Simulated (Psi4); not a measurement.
# PBE/6-311G(d,p) (sweep point 6) run of GaHClF (SMILES [F][GaH][Cl])

What is the vertical ionisation energy of GaHClF at PBE/6-311G** (sweep point 6)? 

The results are computed with Psi4 1.11.

1 further run of the same task is left out (it didn't finish).

### Step 1. The system as given

The species is GaHClF (4 atoms), meant as a singlet with charge 0. As SMILES, `[F][GaH][Cl]`. The coordinates come from a PBE0-D4/def2-TZVP relaxation.

Bond lengths: F1–Ga2 1.744 Å, Ga2–Cl3 2.122 Å, Ga2–H4 1.541 Å. Angles: F1–Ga2–Cl3 113.4°, F1–Ga2–H4 120.8°, Cl3–Ga2–H4 125.8°.

### Step 2. A single-point energy at PBE/6-311G(d,p) (sweep point 6)

Contents of clfgah.dat:

```
memory 1600 mb

molecule m {
  0 1
  F     -1.686800     0.040400     0.266300
  Ga     0.024200     0.133600    -0.059000
  Cl     1.066200    -1.658900     0.391700
  H      0.652000     1.424600    -0.619400
  symmetry c1
}

set {
  basis                6-311G**
  puream               true
  scf_type             pk
  dft_radial_points    99
  dft_spherical_points 590
}

result, w = energy("pbe", return_wfn=True)
```

Started as:

```bash
$ psi4 -n 1 clfgah.dat clfgah.out
```

clfgah.out:

```text
[...]
  Running in c1 symmetry.
[...]
  Nuclear repulsion =  256.152621511389611
[...]
  Multiplicity = 1
[...]
  Nalpha       = 29
  Nbeta        = 29
[...]
    Number of basis functions: 94
[...]
   @RKS iter   1: -2482.59044633690337   -6.84953e-01   4.02266e-02 DIIS/ADIIS
[...]
   @RKS iter  11: -2485.01352204513114   -5.72131e-08   5.42778e-07 DIIS
[...]
    Orbital Energies [Eh]
    ---------------------
    Doubly Occupied:
       1A   -370.969840     2A   -100.696673     3A    -45.379067
       4A    -40.224394     5A    -40.219935     6A    -40.219095
       7A    -24.216379     8A     -9.189628     9A     -7.013263
      10A     -7.007424    11A     -7.006062    12A     -5.320040
      13A     -3.653360    14A     -3.644136    15A     -3.641394
      16A     -1.046885    17A     -0.798487    18A     -0.780964
      19A     -0.779402    20A     -0.778481    21A     -0.772490
      22A     -0.734429    23A     -0.448252    24A     -0.364479
      25A     -0.359993    26A     -0.343185    27A     -0.313078
      28A     -0.304619    29A     -0.293459
[...]
  @RKS Final Energy: -2485.01352204513114
   => Energetics <=
    Nuclear Repulsion Energy =            256.1526215113896114
    One-Electron Energy =               -3969.4990332806555671
    Two-Electron Energy =                1341.9123555291557750
    DFT Exchange-Correlation Energy =    -113.5794658050210302
    Empirical Dispersion Energy =           0.0000000000000000
    VV10 Nonlocal Energy =                  0.0000000000000000
    Total Energy =                      -2485.0135220451311397
[...]
 Multipole Moments:
 ------------------------------------------------------------------------------------
     Multipole            Electronic (a.u.)      Nuclear  (a.u.)        Total (a.u.)
 ------------------------------------------------------------------------------------
 L = 1.  Multiply by 2.5417464519 to convert [e a0] to [Debye]
 Dipole X            :         -1.0966480            1.5237224            0.4270743
 Dipole Y            :          1.4983238           -0.8657645            0.6325593
 Dipole Z            :         -0.3380185            0.0430825           -0.2949361
 Magnitude           :                                                    0.8182365
[...]
```

Wall time 5.4 s (1 thread of AMD EPYC 9R45 (Zen 5), shared host); peak memory 0.77 GiB.

### Step 3. The doublet cation

Contents of calc.in:

```
memory 1600 mb

molecule molecule1 {
  1 2
  F     -1.686800     0.040400     0.266300
  Ga     0.024200     0.133600    -0.059000
  Cl     1.066200    -1.658900     0.391700
  H      0.652000     1.424600    -0.619400
  symmetry c1
}

set {
  basis                6-311G**
  reference            uks
  puream               true
  scf_type             pk
  dft_radial_points    99
  dft_spherical_points 590
  maxiter              150
}

e = energy('pbe')
print_variables()
```

Started as:

```bash
$ psi4 -i calc.in -o calc.out -n 1
```

calc.out:

```text
[...]
  Running in c1 symmetry.
[...]
  Nuclear repulsion =  256.152621511389611
[...]
  Multiplicity = 2
[...]
  Nalpha       = 29
  Nbeta        = 28
[...]
    Number of basis functions: 94
[...]
   @UKS iter   1: -2482.06075194824871   -1.55259e-01   4.04287e-02 ADIIS/DIIS
[...]
   @UKS iter  17: -2484.59014901843739   -3.30783e-09   5.03925e-07 DIIS
[...]
   @S^2 Observed:                7.535552603E-01
[...]
    Orbital Energies [Eh]
    ---------------------
    Alpha Occupied:
       1A   -371.236503     2A   -101.004607     3A    -45.645835
       4A    -40.489954     5A    -40.487318     6A    -40.486379
       7A    -24.478352     8A     -9.494184     9A     -7.322414
      10A     -7.313323    11A     -7.307732    12A     -5.585505
      13A     -3.916201    14A     -3.910636    15A     -3.908150
      16A     -1.299972    17A     -1.075189    18A     -1.045900
      19A     -1.044090    20A     -1.041937    21A     -1.037108
      22A     -1.015210    23A     -0.707662    24A     -0.631324
      25A     -0.619379    26A     -0.586478    27A     -0.586143
      28A     -0.570947    29A     -0.569743
    Alpha Virtual:
[...]
  @UKS Final Energy: -2484.59014901843739
   => Energetics <=
    Nuclear Repulsion Energy =            256.1526215113896114
    One-Electron Energy =               -3953.8249193946862761
    Two-Electron Energy =                1326.3150480449103270
    DFT Exchange-Correlation Energy =    -113.2328991800508078
    Empirical Dispersion Energy =           0.0000000000000000
    VV10 Nonlocal Energy =                  0.0000000000000000
    Total Energy =                      -2484.5901490184373870
[...]
 Multipole Moments:
 ------------------------------------------------------------------------------------
     Multipole            Electronic (a.u.)      Nuclear  (a.u.)        Total (a.u.)
 ------------------------------------------------------------------------------------
 L = 1.  Multiply by 2.5417464519 to convert [e a0] to [Debye]
 Dipole X            :         -0.4668331            1.5237224            1.0568892
 Dipole Y            :          1.2116359           -0.8657645            0.3458714
 Dipole Z            :         -0.3451620            0.0430825           -0.3020796
 Magnitude           :                                                    1.1523428
[...]
```

Run time: 11 s. Hardware: 1 thread of AMD EPYC 9R45 (Zen 5), shared host; peak memory 0.78 GiB.

### Step 4. Summary of results

At PBE/6-311G** (sweep point 6):

```
                                          quantity           value
                      singlet GaHClF: total energy  -2485.01352 Eh
                     singlet GaHClF: dipole moment          2.08 D
                       singlet GaHClF: HOMO energy        -7.99 eV
                       singlet GaHClF: LUMO energy        -2.39 eV
                     singlet GaHClF: HOMO–LUMO gap         5.60 eV
                      doublet cation: total energy  -2484.59015 Eh
doublet cation: HOMO energy (highest over α and β)       -15.12 eV
 doublet cation: LUMO energy (lowest over α and β)       -14.92 eV
                              doublet cation: ⟨S²⟩           0.754
vertical ionisation energy (to the doublet cation)       11.521 eV
```

What this shows: The vertical ionisation energy comes to 11.52 eV (1112 kJ/mol). The negative HOMO energy of the first species, 7.99 eV, lies 3.54 eV below that difference.
